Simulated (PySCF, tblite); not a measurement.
# C2H8BCl2Ga: geometry, infrared bands and NMR shifts

Wanted: the infrared bands and NMR shifts of C2H8BCl2Ga (`CC[BH-]1[Cl+][GaH2-][Cl+]1`), by calculation.

The runs use tblite 0.8.0 and PySCF 2.14.0, with density-fitted response routines of our own; the level of theory stands in each step. All values are computed, except where a source is named. Atoms count from 0, in the outputs and in this text.

## 1. Starting geometry

14 atoms, charge 0, multiplicity 1; geometry from: force field or distance geometry start.

Bonds of the start (Å): C0–C1 1.48, C1–B2 1.58, B2–Cl3 1.84, Cl3–Ga4 2.20, Ga4–Cl5 2.19, Cl5–B2 1.86, C0–H6 1.11, C0–H7 1.13, C0–H8 1.10, C1–H9 1.11, C1–H10 1.13, B2–H11 1.19, Ga4–H12 1.59, Ga4–H13 1.59.

## 2. Optimising the geometry with GFN2-xTB

Job settings and geometry (Å):

```
{"job": {"kind": "relax", "xc": "GFN2-xTB", "basis": "xTB"}, "charge": 0, "multiplicity": 1}
C     -2.090500     0.213500    -0.115300
C     -1.099000     0.637800     0.903400
B      0.418100     0.384500     0.542200
Cl     0.776700    -0.911100    -0.708000
Ga     2.696700     0.103300    -1.061200
Cl     1.162100     1.608500    -0.650800
H     -2.174000    -0.889700    -0.247200
H     -3.095600     0.513000     0.297600
H     -2.012300     0.736400    -1.077300
H     -1.345200     1.679300     1.202500
H     -1.307500     0.009400     1.818600
H      1.093100     0.377000     1.526600
H      3.238100     0.028400    -2.553500
H      3.738500    -0.210600     0.100300
```

Started as:

```bash
OMP_NUM_THREADS=1 python probes_run.py task.json out
```

This one command runs all jobs of the session in turn.

Standard output:

```text
step      E/eV     max force
  0    -543.78888    2.832
  1    -544.11150    1.879
  2    -544.30836    0.938
  3    -544.38020    0.548
  4    -544.41060    0.481
  5    -544.43072    0.441
  6    -544.45194    0.335
  7    -544.46438    0.302
  8    -544.47049    0.206
  9    -544.47448    0.172
 10    -544.47865    0.164
 11    -544.48266    0.162
 12    -544.48659    0.198
 13    -544.49142    0.238
 14    -544.49777    0.220
 15    -544.50450    0.234
 16    -544.51001    0.177
 17    -544.51425    0.162
 18    -544.51812    0.178
 19    -544.52257    0.183
 20    -544.52696    0.174
 21    -544.53018    0.150
 22    -544.53279    0.144
 23    -544.53638    0.182
 24    -544.54239    0.250
 25    -544.55114    0.289
 26    -544.56052    0.276
 27    -544.56826    0.215
 28    -544.57451    0.182
 29    -544.58019    0.184
 30    -544.58623    0.189
 31    -544.59255    0.214
 32    -544.59980    0.235
 33    -544.60779    0.273
 34    -544.61650    0.293
 35    -544.62616    0.244
 36    -544.63740    0.280
 37    -544.64923    0.289
 38    -544.65477    0.388
 39    -544.66619    0.214
 40    -544.67212    0.175
 41    -544.68175    0.217
 42    -544.68883    0.235
 43    -544.69761    0.224
 44    -544.70575    0.215
 45    -544.71326    0.239
 46    -544.72080    0.236
 47    -544.72694    0.214
 48    -544.73110    0.170
 49    -544.73457    0.144
 50    -544.73895    0.162
 51    -544.74318    0.173
 52    -544.74987    0.176
 53    -544.75590    0.199
 54    -544.76097    0.201
 55    -544.76486    0.149
 56    -544.76819    0.130
 57    -544.77116    0.130
 58    -544.77264    0.158
 59    -544.77504    0.147
 60    -544.77659    0.109
 61    -544.77951    0.094
 62    -544.78246    0.138
 63    -544.78600    0.162
 64    -544.78894    0.123
 65    -544.79124    0.092
 66    -544.79278    0.095
 67    -544.79390    0.072
 68    -544.79480    0.068
 69    -544.79568    0.068
 70    -544.79652    0.058
 71    -544.79719    0.049
 72    -544.79764    0.046
 73    -544.79796    0.038
 74    -544.79826    0.036
 75    -544.79859    0.032
 76    -544.79890    0.028
 77    -544.79914    0.029
 78    -544.79933    0.033
 79    -544.79949    0.029
 80    -544.79969    0.037
 81    -544.79994    0.045
 82    -544.80023    0.043
 83    -544.80051    0.033
 84    -544.80072    0.029
 85    -544.80087    0.026
 86    -544.80099    0.022
 87    -544.80110    0.023
 88    -544.80119    0.023
 89    -544.80128    0.021
 90    -544.80136    0.016
 91    -544.80142    0.013
 92    -544.80145    0.009
```

The steps of the relaxation: (not every step is listed)

| step | energy from step 0 (eV) | largest force (eV/Å) |
| --- | --- | --- |
| 0 | 0.0000 | 2.8320 |
| 1 | -0.3226 | 1.8795 |
| 2 | -0.5195 | 0.9377 |
| 3 | -0.5913 | 0.5485 |
| 4 | -0.6217 | 0.4815 |
| 5 | -0.6418 | 0.4412 |
| 6 | -0.6631 | 0.3345 |
| 7 | -0.6755 | 0.3023 |
| 8 | -0.6816 | 0.2057 |
| 15 | -0.7156 | 0.2344 |
| 22 | -0.7439 | 0.1436 |
| 29 | -0.7913 | 0.1837 |
| 36 | -0.8485 | 0.2803 |
| 43 | -0.9087 | 0.2240 |
| 50 | -0.9501 | 0.1618 |
| 57 | -0.9823 | 0.1300 |
| 64 | -1.0001 | 0.1229 |
| 71 | -1.0083 | 0.0490 |
| 78 | -1.0105 | 0.0334 |
| 85 | -1.0120 | 0.0264 |
| 87 | -1.0122 | 0.0226 |
| 88 | -1.0123 | 0.0230 |
| 89 | -1.0124 | 0.0211 |
| 90 | -1.0125 | 0.0159 |
| 91 | -1.0125 | 0.0135 |
| 92 | -1.0126 | 0.0086 |

Distances of close pairs at the start and the end, largest changes first:

| bond | before (Å) | after (Å) | change (Å) |
| --- | --- | --- | --- |
| Ga4–Cl5 | 2.188 | 2.262 | +0.073 |
| B2–Cl3 | 1.836 | 1.903 | +0.067 |
| Cl3–Ga4 | 2.200 | 2.262 | +0.062 |
| C0–C1 | 1.484 | 1.531 | +0.047 |
| B2–Cl5 | 1.864 | 1.905 | +0.041 |
| C0–H7 | 1.127 | 1.088 | -0.039 |
| Ga4–H12 | 1.589 | 1.550 | -0.039 |
| Ga4–H13 | 1.592 | 1.553 | -0.038 |

The next job starts from the end point, and lists it.

## 3. Vibrational analysis with GFN2-xTB

Job settings and geometry (Å):

```
{"job": {"kind": "ir", "xc": "GFN2-xTB", "basis": "xTB"}, "charge": 0, "multiplicity": 1}
C     -1.490153     0.307047    -0.523052
C     -1.107864     0.516690     0.944380
B      0.470756     0.459323     1.250175
Cl     1.212914    -1.158720     0.578782
Ga     1.987541     0.020079    -1.189254
Cl     1.389573     1.728534     0.166483
H     -1.171074    -0.678707    -0.871472
H     -2.568090     0.373017    -0.653870
H     -1.029330     1.066573    -1.160817
H     -1.502739     1.481698     1.271564
H     -1.622832    -0.236618     1.545326
H      0.806577     0.597756     2.370137
H      1.091333    -0.110130    -2.447344
H      3.532707    -0.086989    -1.303204
```

Standard output:

```text
mode    cm-1     km/mol
  1      75.8      1.16
  2      94.6      0.18
  3     185.2     12.93
  4     200.8      0.03
  5     215.9      5.14
  6     231.6     25.77
  7     269.1      1.01
  8     320.3     23.13
  9     338.2      0.11
 10     414.1      7.32
 11     415.5      0.87
 12     425.5     64.49
 13     522.9    312.40
 14     597.4     16.64
 15     705.0    363.62
 16     782.2     31.30
 17     836.6      7.32
 18     964.5     74.85
 19     992.3     66.20
 20    1019.2     79.12
 21    1067.8     37.45
 22    1101.6     17.57
 23    1241.4      3.88
 24    1309.2      1.57
 25    1408.3      4.90
 26    1482.7      7.40
 27    1493.5     14.71
 28    1507.0      4.91
 29    1701.4    474.24
 30    1708.2    161.48
 31    2584.8     68.50
 32    2955.1     16.50
 33    2963.9     41.28
 34    2971.7     66.58
 35    2987.1     20.75
 36    3032.3     32.70
```

The strongest bands and the atoms that carry them (share of the mass-weighted mode):

| cm⁻¹ | km/mol | atoms |
| --- | --- | --- |
| 523 | 312.4 | H13 45 %, H12 42 % |
| 705 | 363.6 | H12 54 %, H13 44 % |
| 964 | 74.8 | H11 75 % |
| 1019 | 79.1 | H9 19 %, H10 18 %, H11 15 %, H6 12 % |
| 1701 | 474.2 | H13 88 %, H12 11 % |
| 1708 | 161.5 | H12 88 %, H13 11 % |
| 2585 | 68.5 | H11 92 % |
| 2972 | 66.6 | H9 35 %, H10 33 %, H6 20 % |

## 4. NMR shieldings: PBE0/pcSseg-1

Settings changed since step 3:

```diff
@@ -1,2 +1,2 @@
-{"job": {"kind": "ir", "xc": "GFN2-xTB", "basis": "xTB"}, "charge": 0, "multiplicity": 1}
+{"job": {"kind": "nmr", "xc": "PBE0", "basis": "pcSseg-1"}, "charge": 0, "multiplicity": 1}
 C     -1.490153     0.307047    -0.523052
```

With the program's defaults for keys left out, this is: GIAO PBE0/pcSseg-1 NMR shielding, non-relativistic, gas phase.

Standard output:

```text
coarse grid: 55368 points
cycle   1  E = -2950.1581672440  dE =  1.425e-02  |g| = 1.016e+00  |ddm| = 3.385e+00
cycle   2  E = -2950.1086959281  dE =  4.947e-02  |g| = 1.182e+00  |ddm| = 1.221e+00
cycle   3  E = -2950.2570668383  dE = -1.484e-01  |g| = 6.578e-02  |ddm| = 7.259e-01
cycle   4  E = -2950.2575324574  dE = -4.656e-04  |g| = 1.661e-02  |ddm| = 5.430e-02
cycle   5  E = -2950.2575984351  dE = -6.598e-05  |g| = 4.230e-03  |ddm| = 1.702e-02
cycle   6  E = -2950.2576030157  dE = -4.581e-06  |g| = 8.051e-04  |ddm| = 4.921e-03
final grid: 113384 points
cycle   7  E = -2950.2576716283  dE = -6.309e-08  |g| = 8.027e-04  |ddm| = 2.216e-03
cycle   8  E = -2950.2576715974  dE =  3.089e-08  |g| = 9.043e-04  |ddm| = 1.451e-03
cycle   9  E = -2950.2576717716  dE = -1.742e-07  |g| = 6.056e-05  |ddm| = 7.388e-04
cycle  10  E = -2950.2576717724  dE = -7.835e-10  |g| = 1.275e-05  |ddm| = 6.182e-05
converged SCF energy = -2950.2576717724

GIAO shielding tensors (ppm)
atom      isotropic    diamagn.    paramagn.     s11        s22        s33       span
  0 C      176.136     247.601     -71.466    171.129    173.672    183.607     12.478
  1 C      165.622     247.315     -81.692    156.541    169.597    170.729     14.188
  2 B       92.214     186.954     -94.740     73.738     99.576    103.329     29.591
  3 Cl     926.601    1149.380    -222.778    726.394    990.447   1062.964    336.570
  4 Ga    1425.831    2637.401   -1211.570   1233.531   1340.977   1702.985    469.454
  5 Cl     926.255    1149.151    -222.896    724.732    989.073   1064.961    340.229
  6 H       30.227      30.665      -0.438     25.345     30.937     34.400      9.055
  7 H       30.356      28.789       1.567     24.975     27.638     38.454     13.479
  8 H       30.212      30.364      -0.153     25.302     31.064     34.269      8.967
  9 H       30.717      29.855       0.862     26.410     28.002     37.740     11.331
 10 H       30.691      30.099       0.592     26.294     28.002     37.778     11.483
 11 H       27.274      28.805      -1.531     25.220     25.969     30.633      5.413
 12 H       26.075      27.783      -1.708     19.466     22.424     36.335     16.870
 13 H       26.351      27.416      -1.065     20.157     20.638     38.257     18.100
```

Wall time 29 s (1 thread of Arm Neoverse V1, shared host); peak memory 0.79 GiB.

Shifts follow as δ = σ(reference) − σ, with reference shieldings (ppm) from runs at the same level and on the same kind of geometry: 1H TMS 31.72, 13C TMS 186.9, 11B BF3·OEt2 100.1, 35Cl HCl 950. The references are single molecules in the gas phase. Atoms listed in one row are averaged.

| atoms | environment | σ (ppm) | δ (ppm) |
| --- | --- | --- | --- |
| C1 | sp3 CH2 bonded to B | 165.6 | 21.3 |
| C0 | methyl carbon | 176.1 | 10.8 |
| H12 | hydrogen on a Ga bonded to 2 Cl, in a 4-membered ring | 26.07 | 5.64 |
| H13 | hydrogen on a Ga bonded to 2 Cl, in a 4-membered ring | 26.35 | 5.37 |
| H11 | hydrogen on a boron bonded to C, 2 Cl, in a 4-membered ring | 27.27 | 4.44 |
| H6, H7, H8 | hydrogen on a methyl carbon | 30.27 | 1.45 |
| H9, H10 | hydrogen on an sp3 CH2 bonded to B | 30.70 | 1.01 |
| B2 | boron bonded to C, 2 Cl, H, in a 4-membered ring | 92.2 | 7.9 |
| Cl3, Cl5 | chlorine bonded to B, Ga, in a 4-membered ring | 926 | 23 |
| Ga4 | Ga bonded to 2 Cl, 2 H, in a 4-membered ring | 1426 | – |

The run also stored atomic charges by several schemes (e):

| atoms | Mulliken | IAO | Hirshfeld | ESP fit |
| --- | --- | --- | --- | --- |
| C0 | -0.30 | -0.41 | -0.13 | -0.16 |
| C1 | -0.42 | -0.39 | -0.16 | 0.19 |
| B2 | 0.14 | -0.06 | 0.05 | 0.03 |
| Cl3, Cl5 | -0.23 | -0.03 | 0.03 | -0.11 |
| Ga4 | 0.47 | 0.46 | 0.34 | 0.63 |

Mayer bond orders: C0–C1 1.06, C1–B2 0.99, B2–Cl3 0.65, Cl3–Ga4 0.51, Ga4–Cl5 0.52, Cl5–B2 0.65.

## 5. Outcome

| quantity | value |
| --- | --- |
| strongest single infrared mode (GFN2-xTB) | 1701 cm⁻¹, 474 km/mol |
| zero-point energy (GFN2-xTB) | 58.8 kcal/mol |
| 13C shifts against TMS (PBE0/pcSseg-1) | 21.3, 10.8 ppm |
| 1H shifts against TMS (PBE0/pcSseg-1, means over atoms taken as alike) | 5.64, 5.37, 4.44, 1.45, 1.01 ppm |
| 11B shifts against BF3·OEt2 (PBE0/pcSseg-1) | 7.9 ppm |
| 35Cl shifts against HCl (PBE0/pcSseg-1, means over atoms taken as alike) | 23 ppm |
| shieldings of Ga (PBE0/pcSseg-1) | Ga4 1425.8 ppm |

In words: The optimisation took 92 steps and gained 1.013 eV; among the close pairs (by a distance rule), Ga4–Cl5 changed most, from 2.188 to 2.262 Å. All 36 modes are real, so the xTB geometry is a minimum. The strongest single mode, at 1701 cm⁻¹, moves mainly H13. GFN2-xTB is a fitted tight-binding method: band positions and strengths are rough. Its intensities can rank the bands wrongly. At PBE0/pcSseg-1: The largest span, 469 ppm, is at Ga4, where the paramagnetic term is -1212 ppm. Spin-orbit coupling is left out, which matters for shieldings and couplings at and beside the heavy atoms.
